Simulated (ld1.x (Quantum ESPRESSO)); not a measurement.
# Beryllium: generating and testing a PAW potential

Aim: build the potential from the settings below, then test how well it stands in for the atom: other configurations, scattering, ghost states and the plane-wave cutoff that it needs.

The numbers are computed with ld1.x (Quantum ESPRESSO) 7.5 (PBE, scalar-relativistic, spin-unpolarised reference atom).

## (1) Starting point

The settings as typed:

* element: beryllium (Be, Z = 4)
* type: PAW
* frozen core: [He]
* valence charge: 2
* reference configuration: 2s2 2p0
* partial waves: 2s (bound): rcut 1.35, rcutus 1.94 bohr; 2s channel at 3.4 Ry: rcut 1.35, rcutus 1.94 bohr; 2p (bound, empty): rcut 3.30, rcutus 4.25 bohr; 2p channel at 0.75 Ry: rcut 3.30, rcutus 4.25 bohr; 3d channel at 0.35 Ry: rcut 3.35, rcutus 3.85 bohr; 3d channel at 2.9 Ry: rcut 3.35, rcutus 3.85 bohr
* local potential: all-electron potential smoothed inside 2.65 bohr (lloc = -2)
* core correction: Bessel-smoothed model core inside 1.00 bohr
* augmentation charge: PSQ, radius 1.45 bohr

The outer shells as boxes (Hund's rule for the drawing; the calculation is spin-unpolarised):

```
[He] core
2s [↑↓]
2p [  ][  ][  ]
```

An earlier all-electron run gives the scale for the radii.

All-electron outer shells of the reference configuration (PBE, scalar-relativistic, ld1.x):

```tsv
shell	level (eV)	outermost node (bohr)	outermost maximum (bohr)
1s	-106.21	–	0.27
2s	-5.61	0.59	2.04
2p	-2.02	–	2.28
```

## (2) The generation run

Input file Be.in:

```
 &input
   title='Be', zed=4., rel=1, dft='PBE', iswitch=3,
   config='[He] 2s2 2p0 3d-2',
   nld=3, rlderiv=4.60, eminld=-2.0, emaxld=5.0, deld=0.02
 /
 &inputp
   pseudotype=3, lpaw=.true., tm=.true., lloc=-2, rcloc=2.65,
   nlcc=.true., new_core_ps=.true., rcore=1.00,
   which_augfun='PSQ', rmatch_augfun=1.45,
   file_pseudopw='Be.UPF', file_wfcaegen='ae.wfc', file_wfcncgen='nc.wfc', file_beta='beta', file_chi='chi', file_wfcusgen='us.wfc'
 /
6
2S  1  0   2.00   0.00  1.35  1.94  0.0
2S  1  0   0.00   3.40  1.35  1.94  0.0
2P  2  1   0.00   0.00  3.30  4.25  0.0
2P  2  1   0.00   0.75  3.30  4.25  0.0
3D  3  2  -2.00   0.35  3.35  3.85  0.0
3D  3  2  -2.00   2.90  3.35  3.85  0.0
 &test
   configts(1)='2s2 2p0'
 /
```

Launch:

```sh
$ ld1.x < Be.in > Be.out
```

What the program wrote to Be.out (without the banner and most projector matrices):

```text
     Program LD1 v.7.5
     --------------------------- All-electron run ----------------------------

     Be
     scalar relativistic calculation

     atomic number is  4.00
     dft =PBE   lsd =0 sic =0 latt =0  beta=0.20 tr2=1.0E-14
     Exchange-correlation= PBE
                           (   1   4   3   4   0   0   0)
     mesh =1041 r(mesh) = 100.85720 a.u. xmin = -7.00 dx = 0.01250
     1 Ry =  13.60569312 eV, c = 137.03599908

     n l     nl                  e(Ry)          e(Ha)          e(eV)
     1 0     1S 1( 2.00)        -7.8065        -3.9033      -106.2130
     2 0     2S 1( 2.00)        -0.4123        -0.2062        -5.6098
     2 1     2P 1( 0.00)        -0.1484        -0.0742        -2.0185

     final scf error:  5.8E-15 reached in  21 iterations

     Etot =     -29.265949 Ry,     -14.632974 Ha,    -398.183518 eV

     Ekin =      29.133169 Ry,      14.566584 Ha,     396.376955 eV
     Encl =     -67.300390 Ry,     -33.650195 Ha,    -915.668457 eV
     Eh   =      14.340977 Ry,       7.170488 Ha,     195.118930 eV
     Exc  =      -5.439704 Ry,      -2.719852 Ha,     -74.010946 eV

     normalization and overlap integrals

     s(1S/1S) =  1.000000  <r> =   0.4208  <r2> =    0.2416  r(max) =   0.2661
     s(2S/2S) =  1.000000  <r> =   2.6034  <r2> =    8.1460  r(max) =   2.0415
     s(2P/2P) =  1.000000  <r> =   3.2186  <r2> =   13.2412  r(max) =   2.2846

     ------------------------ End of All-electron run ------------------------

     --------------------- Generating PAW atomic setup --------------------

      Generating local potential from pseudized AE potential:
      Matching radius rcloc =   2.6500
      Enforcing V''(0)=0 (lloc=-2)

      Local pseudo, rcloc= 2.621 Estimated cut-off energy=     4.22 Ry

      Computing core charge for nlcc:

       r > 1.00 : true rho core
      Core charge pseudized with two Bessel functions
      Integrated core pseudo-charge :   0.77
      Wfc-us  2S rcutus= 1.942  Estimated cut-off energy=    11.65 Ry
      Wfc-us  2S rcutus= 1.942  Estimated cut-off energy=    23.89 Ry
      Wfc-us  2P rcutus= 4.215  Estimated cut-off energy=     4.47 Ry
      Wfc-us  2P rcutus= 4.215  Estimated cut-off energy=     4.12 Ry
      Wfc-us  3D rcutus= 3.814  Estimated cut-off energy=     7.42 Ry
      Wfc-us  3D rcutus= 3.814  Estimated cut-off energy=     7.93 Ry

     Required augmentation: PSQ   radius:    1.450000

     Q pseudized with Bessel functions
     Expected ecutrho=     169.4713 due to l1=  2   l2=  2

     Estimated PAW energy =   -6.543982 Ryd

     The PAW screened D coefficients
     0.08929     0.13047     0.00000     0.00000     0.00000     0.00000
     0.13047     0.22951     0.00000     0.00000     0.00000     0.00000
     0.00000     0.00000    -0.12064    -0.01948     0.00000     0.00000
     0.00000     0.00000    -0.01948     0.11740     0.00000     0.00000
     0.00000     0.00000     0.00000     0.00000    -0.00526     0.00538
     0.00000     0.00000     0.00000     0.00000     0.00538     0.28713

     The PAW descreened D coefficients (US)
     0.06911     0.10562     0.00000     0.00000     0.00000     0.00000
     0.10562     0.19773     0.00000     0.00000     0.00000     0.00000
     0.00000     0.00000     0.11605     0.21226     0.00000     0.00000
     0.00000     0.00000     0.21226     0.27756     0.00000     0.00000
     0.00000     0.00000     0.00000     0.00000    -0.00517    -0.08295
     0.00000     0.00000     0.00000     0.00000    -0.08295     0.40267

     ------------------- End of pseudopotential generation -------------------

     [... the all-electron block is printed once more ...]


     Computing logarithmic derivative in   4.57211
     Computing logarithmic derivative in   4.57211
     Computing the partial wave expansion
     R is outside the sphere for l=    0 j= 0.00
     R is outside the sphere for l=    0 j= 0.00
     R is outside the sphere for l=    1 j= 0.00
     R is outside the sphere for l=    1 j= 0.00
     R is outside the sphere for l=    2 j= 0.00
     R is outside the sphere for l=    2 j= 0.00

     ---------------------- Testing the pseudopotential ----------------------

     Be
     scalar relativistic calculation

     atomic number is  4.00   valence charge is  2.00
     dft = SLA  PW   PBX  PBC   lsd =0 sic =0 latt =0  beta=0.20 tr2=1.0E-14
     mesh =1041 r(mesh) = 100.85720 xmin = -7.00 dx = 0.01250

     n l     nl             e AE (Ry)        e PS (Ry)    De AE-PS (Ry)
     1 0     2S   1( 2.00)       -0.41231       -0.41231        0.00000
     2 1     2P   1( 0.00)       -0.14836       -0.14836        0.00000

     eps = 1.0E-16  iter =  3

     Etot =     -29.265949 Ry,     -14.632974 Ha,    -398.183518 eV
     Etotps =    -6.543983 Ry,      -3.271992 Ha,     -89.035428 eV

     Ekin =       2.257349 Ry,       1.128674 Ha,      30.712793 eV
     Encl =      -4.758825 Ry,      -2.379412 Ha,     -64.747109 eV
     Ehrt =       1.397197 Ry,       0.698598 Ha,      19.009831 eV
     Ecxc =      -5.439704 Ry,      -2.719852 Ha,     -74.010943 eV
     (Ecc =      -0.873529 Ry,      -0.436764 Ha,     -11.884962 eV)

     ---------------------- End of pseudopotential test ----------------------
```

Wall time 0.82 s (1 thread of Neoverse-V2, shared host). (Generation and the later configuration tests together.)

All-electron and pseudo partial waves u(r) = r·R(r), from the program's wave files:

```
r (bohr)   2p AE   2p PS    2s AE   2s PS
   0.213  0.0465  0.0080  -0.2530  0.0961
   0.425  0.1322  0.0311  -0.1486  0.1906
   0.638  0.2214  0.0680   0.0401  0.2827
   0.850  0.3009  0.1157   0.2222  0.3695
   1.062  0.3674  0.1711   0.3711  0.4489
   1.275  0.4230  0.2307   0.4846  0.5182
   1.488  0.4671  0.2903   0.5638  0.5740
   1.700  0.4989  0.3462   0.6117  0.6132
   1.912  0.5194  0.3953   0.6341  0.6341
   2.125  0.5301  0.4357   0.6362  0.6362
   2.338  0.5323  0.4654   0.6229  0.6229
   2.550  0.5276  0.4838   0.5987  0.5987
   2.762  0.5174  0.4916   0.5671  0.5671
   2.975  0.5029  0.4897   0.5307  0.5307
   3.188  0.4853  0.4798   0.4919  0.4919
   3.400  0.4657  0.4641   0.4525  0.4525
   3.613  0.4447  0.4446   0.4136  0.4136
   3.825  0.4230  0.4231   0.3762  0.3762
   4.038  0.4010  0.4011   0.3406  0.3406
   4.250  0.3793  0.3793   0.3074  0.3074
   4.462  0.3579  0.3579   0.2767  0.2767
   4.675  0.3369  0.3369   0.2482  0.2482
   4.888  0.3166  0.3166   0.2222  0.2222
   5.100  0.2971  0.2971   0.1986  0.1986
   5.313  0.2783  0.2783   0.1771  0.1771
   5.525  0.2603  0.2603   0.1577  0.1577
```

## (3) Configuration tests

Input file Be.test.in:

```
 &input
   title='Be', zed=4., rel=1, dft='PBE', iswitch=2,
   config='[He] 2s2 2p0 3d-2'
 /
 &test
   file_pseudo='Be.UPF', nconf=6,
   configts(1)='2s2 2p0',
   configts(2)='2s1 2p0',
   configts(3)='2s1.5 2p0',
   configts(4)='2s1 2p1',
   configts(5)='2s0 2p1',
   configts(6)='2s0 2p2'
 /
```

Launch:

```sh
$ ld1.x < Be.test.in > Be.test.out
```

Be.test.out, the pseudopotential blocks:

```text
     ---------------------- Testing the pseudopotential ----------------------

     Be
     scalar relativistic calculation

     atomic number is  4.00   valence charge is  2.00
     dft =SLA  PW   PBX  PBC   lsd =0 sic =0 latt =0  beta=0.20 tr2=1.0E-14
     mesh =1041 r(mesh) = 100.85720 xmin = -7.00 dx = 0.01250

     n l     nl             e AE (Ry)        e PS (Ry)    De AE-PS (Ry)
     1 0     2S   1( 2.00)       -0.41231       -0.41231        0.00000
     2 1     2P   1( 0.00)       -0.14836       -0.14836        0.00000

     eps = 1.0E-16  iter =  3

     Etot =     -29.265949 Ry,     -14.632974 Ha,    -398.183519 eV
     Etotps =    -6.543983 Ry,      -3.271992 Ha,     -89.035428 eV

     Ekin =       2.257349 Ry,       1.128674 Ha,      30.712793 eV
     Encl =      -4.758825 Ry,      -2.379412 Ha,     -64.747109 eV
     Ehrt =       1.397197 Ry,       0.698598 Ha,      19.009831 eV
     Ecxc =      -5.439704 Ry,      -2.719852 Ha,     -74.010943 eV
     (Ecc =      -0.873529 Ry,      -0.436764 Ha,     -11.884962 eV)

     ---------------------- End of pseudopotential test ----------------------

     ---------------------- Testing the pseudopotential ----------------------

     Be
     [...]
     n l     nl             e AE (Ry)        e PS (Ry)    De AE-PS (Ry)
     1 0     2S   1( 1.00)       -1.00697       -1.00720        0.00023
     2 1     2P   1( 0.00)       -0.71855       -0.71840       -0.00015

     eps = 4.4E-15  iter = 11

     Etot =     -28.563987 Ry,     -14.281994 Ha,    -388.632847 eV
     Etotps =    -5.841944 Ry,      -2.920972 Ha,     -79.483691 eV
     dEtot_ae =       0.701961 Ry
     dEtot_ps =       0.702040 Ry,   Delta E=      -0.000078 Ry

     [...]
     ---------------------- End of pseudopotential test ----------------------

     ---------------------- Testing the pseudopotential ----------------------

     Be
     [...]
     n l     nl             e AE (Ry)        e PS (Ry)    De AE-PS (Ry)
     1 0     2S   1( 1.50)       -0.69809       -0.69814        0.00005
     2 1     2P   1( 0.00)       -0.41669       -0.41678        0.00008

     eps = 5.0E-15  iter =  9

     Etot =     -28.989532 Ry,     -14.494766 Ha,    -394.422676 eV
     Etotps =    -6.267553 Ry,      -3.133777 Ha,     -85.274406 eV
     dEtot_ae =       0.276417 Ry
     dEtot_ps =       0.276430 Ry,   Delta E=      -0.000013 Ry

     [...]
     ---------------------- End of pseudopotential test ----------------------

     ---------------------- Testing the pseudopotential ----------------------

     Be
     [...]
     n l     nl             e AE (Ry)        e PS (Ry)    De AE-PS (Ry)
     1 0     2S   1( 1.00)       -0.45311       -0.45320        0.00009
     2 1     2P   1( 1.00)       -0.18631       -0.18627       -0.00005

     eps = 7.8E-15  iter =  7

     Etot =     -29.000445 Ry,     -14.500222 Ha,    -394.571149 eV
     Etotps =    -6.278419 Ry,      -3.139210 Ha,     -85.422244 eV
     dEtot_ae =       0.265504 Ry
     dEtot_ps =       0.265564 Ry,   Delta E=      -0.000060 Ry

     [...]
     ---------------------- End of pseudopotential test ----------------------

     ---------------------- Testing the pseudopotential ----------------------

     Be
     [...]
     n l     nl             e AE (Ry)        e PS (Ry)    De AE-PS (Ry)
     1 0     2S   1( 0.00)       -1.01051       -1.01309        0.00258
     2 1     2P   1( 1.00)       -0.72432       -0.72586        0.00154

     eps = 1.2E-15  iter =  7

     Etot =     -28.276661 Ry,     -14.138331 Ha,    -384.723579 eV
     Etotps =    -5.553941 Ry,      -2.776970 Ha,     -75.565212 eV
     dEtot_ae =       0.989287 Ry
     dEtot_ps =       0.990043 Ry,   Delta E=      -0.000755 Ry

     [...]
     ---------------------- End of pseudopotential test ----------------------

     ---------------------- Testing the pseudopotential ----------------------

     Be
     [...]
     n l     nl             e AE (Ry)        e PS (Ry)    De AE-PS (Ry)
     1 0     2S   1( 0.00)       -0.48384       -0.48433        0.00049
     2 1     2P   1( 2.00)       -0.21601       -0.21600       -0.00001

     eps = 8.6E-15  iter = 12

     Etot =     -28.732990 Ry,     -14.366495 Ha,    -390.932239 eV
     Etotps =    -6.010661 Ry,      -3.005330 Ha,     -81.779203 eV
     dEtot_ae =       0.532959 Ry
     dEtot_ps =       0.533323 Ry,   Delta E=      -0.000363 Ry

     [...]
     ---------------------- End of pseudopotential test ----------------------
```

Energies count from the reference configuration 2s2 2p0; the error is all-electron less pseudo.

| valence configuration | charge | ΔE all-electron (eV) | error AE − PS (meV) |
| --- | --- | --- | --- |
| 2s1 2p0 | +1 | 9.551 | -1.1 |
| 2s1.5 2p0 | +0.5 | 3.761 | -0.2 |
| 2s1 2p1 | 0 | 3.612 | -0.8 |
| 2s0 2p1 | +1 | 13.460 | -10 |
| 2s0 2p2 | 0 | 7.251 | -4.9 |

## (4) Scattering by logarithmic derivatives

Taken from the files of the generation run. The phase is arctan(r·u′/u) with u = r·R, unwrapped, with energies in Ry. A pole is an energy at which the radial function vanishes at the test radius. The pseudo phase is shifted by a multiple of π to meet the all-electron one at the reference energy. Levels narrower than the energy grid can be missing from the poles. Left out: s, where the overlap operator is not positive , so their phases aren't trusted. The last column is the largest difference on the grid between −1 and +1 Ry.

| channel | radius (bohr) | reference (Ry) | poles AE | poles PS | window around the reference with phases within 0.05 rad (Ry) | largest difference near zero (rad) |
| --- | --- | --- | --- | --- | --- | --- |
| p | 4.57 | -0.15 | -0.00, 1.51, 4.03 | -0.00, 1.30, 2.80 | below 1.2 | 0.006 |
| d | 4.57 | 0.35 | 0.97, 3.06 | 0.98, 3.06 | below 1.6 | 0.007 |

Phases (rad) along the scan:

```
E (Ry)    d AE    d PS    p AE    p PS
 -2.00   1.421   1.421   1.412   1.414
 -1.52   1.401   1.401   1.386   1.389
 -1.04   1.369   1.370   1.342   1.345
 -0.56   1.311   1.313   1.223   1.226
 -0.08   1.150   1.152  -1.374  -1.374
  0.40  -0.472  -0.472  -2.033  -2.037
  0.88  -1.526  -1.519  -4.300  -4.304
  1.36  -1.746  -1.725  -4.666  -4.758
  1.84  -2.833  -2.519  -4.796  -7.641
  2.32  -4.516  -4.503  -5.019  -7.803
  2.80  -4.670  -4.669  -7.271  -7.854
  3.28  -4.746  -4.744  -7.729  -7.887
  3.76  -4.832  -4.814  -7.822  -7.914
  4.24  -5.112  -4.948  -7.878  -7.941
  4.72  -7.456  -5.933  -7.937  -7.973
```

## (5) Cutoff and ghost test in a Bessel basis

A separate test, outside the generator: the pseudo-atom's Hamiltonian at the reference potential is diagonalised in spherical Bessel functions j_l(qr) that vanish at 20 bohr, with q² up to the cutoff.

No cutoffs are read. The overlap operator is not positive in s (lowest eigenvalue -2.340), so the test is not defined there. The ghost test is not conclusive.

## (6) Results

| quantity | value |
| --- | --- |
| cutoffs | not determined |
| bound ghosts | not determined |
| largest test error (AE − PS) | -10 meV, for 2s0 2p1 |
| largest phase difference near zero energy, channels read | 0.007 rad |
| lowest eigenvalue of the overlap (Bessel basis) | -2.340 (s) |
| density cutoff estimated by the generator | 169 Ry |

In words: The overlap operator is not positive definite in s, so a plane-wave run would break down once the basis is large enough. By total energies transferability is good: the largest error is 10 meV on 13.5 eV, for 2s0 2p1. No cutoffs are read. Ghosts could not be judged. Near zero energy the phases of the channels with partial waves that could be evaluated agree within 0.007 rad. All of this concerns the isolated atom, not yet a solid.
